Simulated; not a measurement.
# K2Br3: one candidate structure, part 3 of 3

Where does K2Br3 go from the start given, A-type sesquioxide type (P-3m1, No. 164)?

DFT r2SCAN, scalar-relativistic, plane waves, PAW.

## 4. A loose first relaxation

input.yaml

```yaml
crystal:
  lattice:
    - [5.5937686298, 0.0, 0.0]
    - [-2.7968843149, 4.8443457363, 0.0]
    - [0.0, 0.0, 6.6942533226]
  atoms:
    - { symbol: K, position: [0.3333333333, 0.6666666667, 0.2096725352] }
    - { symbol: K, position: [0.6666666667, 0.3333333333, 0.7903274648] }
    - { symbol: Br, position: [0.0, 0.0, 0.0] }
    - { symbol: Br, position: [0.3333333333, 0.6666666667, 0.7005705408] }
    - { symbol: Br, position: [0.6666666667, 0.3333333333, 0.2994294592] }
basis:
  ecutwfc: 500
kpoints:
  mp_grid: { grid: [6, 6, 4] }
hamiltonian:
  xc: r2scan
scf:
  occupations: { method: gaussian, width: 0.1 }
  lower_state_search: "off"
output:
  forces: true
  stress: true
  eigenvalues: true
relax:
  adjacent_minimum: "off"
  f_tol: 0.04
  max_steps: 70
  cell: { stress_tol: 0.4 }
```

Command:

```bash
dft run input.yaml --threads 1 --pin off --max-ram 2560MiB --backend cpu --events-out ev --progress --plain --runs-dir out
```

The program printed (excerpt; [...] marks lines left out):

```text
Warning: RAYON_NUM_THREADS=1 ignored (pool sized by the plan → 1); use --threads N
[...]
Pseudopotentials: kind: paw
Pseudopotential: K, paw, valence charge 9, recommended cutoff 500 eV (meta_gga), K.paw
Pseudopotential: Br, paw, valence charge 7, recommended cutoff 500 eV (meta_gga), Br.paw
Functional definition: r2SCAN
[...]
Crystal: 5 atoms, lattice volume = 181.402 Å³
[...]
  cell:  # Å, volume = 181.4019 Å³
    - [5.5937686298004206, 0.0, 0.0]
    - [-2.7968843149002103, 4.844345736299635, 0.0]
    - [0.0, 0.0, 6.6942533226]
  atoms:
    - { symbol: K, position: [0.3333333333333333, 0.6666666666666666, 0.20967253520000004] }
    - { symbol: K, position: [0.6666666666666666, 0.3333333333333333, 0.7903274648000002] }
    - { symbol: Br, position: [0.0, 0.0, 0.0] }
    - { symbol: Br, position: [0.3333333333333333, 0.6666666666666666, 0.7005705408] }
    - { symbol: Br, position: [0.6666666666666666, 0.3333333333333333, 0.2994294592000001] }
```

Run time: 57 s. Hardware: 1 thread of AMD EPYC 7R43 (Zen 3), shared host; peak memory 0.93 GiB.

The steps of the relaxation:

| step | energy from step 1 (eV/cell) | largest force component (eV/Å) | pressure (GPa) | volume (Å³) |
| --- | --- | --- | --- | --- |
| 1 | 0.0000 | 0.0007 | -0.03 | 181.40 |
| 2 | 0.0000 | 0.0007 | -0.03 | 181.40 |

Step 1 is the start. Step 2 repeats the geometry before it on a plane-wave basis chosen anew for that cell, so its energy need not be comparable with the rows above.

|  | before | after | change |
| --- | --- | --- | --- |
| a (Å) | 5.594 | 5.594 | 0.0 % |
| b (Å) | 5.594 | 5.594 | 0.0 % |
| c (Å) | 6.694 | 6.694 | 0.0 % |
| volume (Å³/atom) | 36.28 | 36.28 | 0.0 % |
| shortest distance (Å) | 3.285 | 3.285 | 0.0 % |
| space group (0.01 Å) | P-3m1 | P-3m1 | same |

The run keeps the 12 symmetry operations of the start, so it could not have lowered the symmetry.

## 5. The relaxation

input.yaml, as its differences from that of step 4:

```diff
@@ -14,3 +14,3 @@
 kpoints:
-  mp_grid: { grid: [6, 6, 4] }
+  mp_grid: { grid: [12, 12, 6] }
 hamiltonian:
@@ -19,3 +19,2 @@
   occupations: { method: gaussian, width: 0.1 }
-  lower_state_search: "off"
 output:
@@ -26,4 +25,4 @@
   adjacent_minimum: "off"
-  f_tol: 0.04
-  max_steps: 70
-  cell: { stress_tol: 0.4 }
+  f_tol: 0.01
+  max_steps: 80
+  cell: { stress_tol: 0.05 }
```

Command:

```bash
dft run input.yaml --threads 1 --pin off --max-ram 2560MiB --backend cpu --events-out ev --progress --plain --runs-dir out
```

The program printed (excerpt; [...] marks lines left out):

```text
Warning: RAYON_NUM_THREADS=1 ignored (pool sized by the plan → 1); use --threads N
[...]
Pseudopotentials: kind: paw
Pseudopotential: K, paw, valence charge 9, recommended cutoff 500 eV (meta_gga), K.paw
Pseudopotential: Br, paw, valence charge 7, recommended cutoff 500 eV (meta_gga), Br.paw
Functional definition: r2SCAN
[...]
Crystal: 5 atoms, lattice volume = 181.402 Å³
[...]
  cell:  # Å, volume = 181.4019 Å³
    - [5.5937686298004206, 0.0, 0.0]
    - [-2.7968843149002103, 4.844345736299635, 0.0]
    - [0.0, 0.0, 6.6942533226]
  atoms:
    - { symbol: K, position: [0.3333333333333333, 0.6666666666666666, 0.20967253520000004] }
    - { symbol: K, position: [0.6666666666666666, 0.3333333333333333, 0.7903274648000002] }
    - { symbol: Br, position: [0.0, 0.0, 0.0] }
    - { symbol: Br, position: [0.3333333333333333, 0.6666666666666666, 0.7005705408] }
    - { symbol: Br, position: [0.6666666666666666, 0.3333333333333333, 0.2994294592000001] }
```

Run time: 2.9 min. Hardware: 1 thread of AMD EPYC 7R43 (Zen 3), shared host; peak memory 1.1 GiB.

Relaxation path:

```csv
step,E - E(step 1) (eV/cell),largest force component (eV/Å),pressure (GPa),volume (Å³)
1,0.0000,0.0007,-0.03,181.40
2,0.0000,0.0007,-0.03,181.40
```

Step 1 is the start. Step 2 repeats the geometry before it on a plane-wave basis chosen anew for that cell, so its energy need not be comparable with the rows above.

|  | before | after | change |
| --- | --- | --- | --- |
| a (Å) | 5.594 | 5.594 | 0.0 % |
| b (Å) | 5.594 | 5.594 | 0.0 % |
| c (Å) | 6.694 | 6.694 | 0.0 % |
| volume (Å³/atom) | 36.28 | 36.28 | 0.0 % |
| shortest distance (Å) | 3.285 | 3.285 | 0.0 % |
| space group (0.01 Å) | P-3m1 | P-3m1 | same |

Forces and stress were held to the start's 12 operations: a distortion of lower symmetry was not tested.

## 6. Changed: dispersion d3bjatm, occupations.method tetrahedron, scf.algorithm density_mixing, width left out

input.yaml, as its differences from that of step 5:

```diff
@@ -17,12 +17,9 @@
   xc: r2scan
+  dispersion: d3bjatm
 scf:
-  occupations: { method: gaussian, width: 0.1 }
+  occupations: { method: tetrahedron }
+  algorithm: density_mixing
 output:
   forces: true
+  eigenvalues: true
   stress: true
-  eigenvalues: true
-relax:
-  adjacent_minimum: "off"
-  f_tol: 0.01
-  max_steps: 80
-  cell: { stress_tol: 0.05 }
```

Command:

```bash
dft run input.yaml --threads 1 --pin off --max-ram 2560MiB --backend cpu --events-out ev --progress --plain --runs-dir out
```

The program printed (excerpt; [...] marks lines left out):

```text
Warning: output.forces, output.stress, relax.cell or npt_langevin: where a Kohn–Sham band that disperses or a degenerate level is filled in part under the method tetrahedron, the forces or the stress that this run publishes need not agree with its energy (scf.occupations.method in the [...]
Warning: RAYON_NUM_THREADS=1 ignored (pool sized by the plan → 1); use --threads N
[...]
Pseudopotentials: kind: paw
Pseudopotential: K, paw, valence charge 9, recommended cutoff 500 eV (meta_gga), K.paw
Pseudopotential: Br, paw, valence charge 7, recommended cutoff 500 eV (meta_gga), Br.paw
[...]
Fermi energy:    0.600035 eV
[...]
--- Forces (eV/Å), atoms counted from 1 ---
  atom   1  K     -0.00000000    -0.00000000    -0.00111839
  atom   2  K     -0.00000000     0.00000000     0.00111839
  atom   3  Br     0.00000000     0.00000000     0.00000000
  atom   4  Br    -0.00000000    -0.00000000    -0.00389716
  atom   5  Br     0.00000000     0.00000000     0.00389716
[...]
--- Stress (GPa, compression-positive) ---
       -0.456656       0.000000       0.000000
        0.000000      -0.456656       0.000000
        0.000000       0.000000      -0.411977
  P = ⅓ Tr σ = -0.4418 GPa (-4.418 kbar)
--- Band table (eV; the first three rows and the last of 100) ---
[... band rows left out ...]
[...]
```

It took 80 s on 1 thread of AMD EPYC 7R43 (Zen 3), shared host; peak memory 1.1 GiB.

```tsv
run	ending	energy change	pressure (GPa)	gap (eV)	force (eV/Å)	cycles	time
step 5	converged	0	0.0	0.00	0.00	-	2.9 min
variant	converged	-87.2 meV/atom (σ→0) (offset of the dispersion model)	-0.4	0.00	0.00	9	80 s
```

Changing the dispersion term, smearing and solver moves the energy by -87.2 meV/atom (σ→0 values), and the pressure goes from 0.0 to -0.4 GPa.

## 7. Results

This closing draws on all 3 parts. Changes of volume or cell count from the first structure of part 1.

Formation energies count from the elements, computed with the same settings in runs not shown here.

```
                          quantity                                                                       value
                              cell  a = 5.594 Å, b = 5.594 Å, c = 6.694 Å, α = 90.00°, β = 90.00°, γ = 120.00°
                       space group                                                             P-3m1 (No. 164)
                            volume                                                               36.28 Å³/atom
                   gap on the mesh                                                                none (metal)
formation energy from the elements                                                              -1.394 eV/atom
```

The space group stayed P-3m1, and from the first guess the volume went from 31.73 to 36.28 Å³/atom. With -1.39 eV/atom it lies under the elements, which doesn't yet make it stable against other compounds of them. The final runs have no spin polarisation, so no magnetic state was tried and one may lie lower.
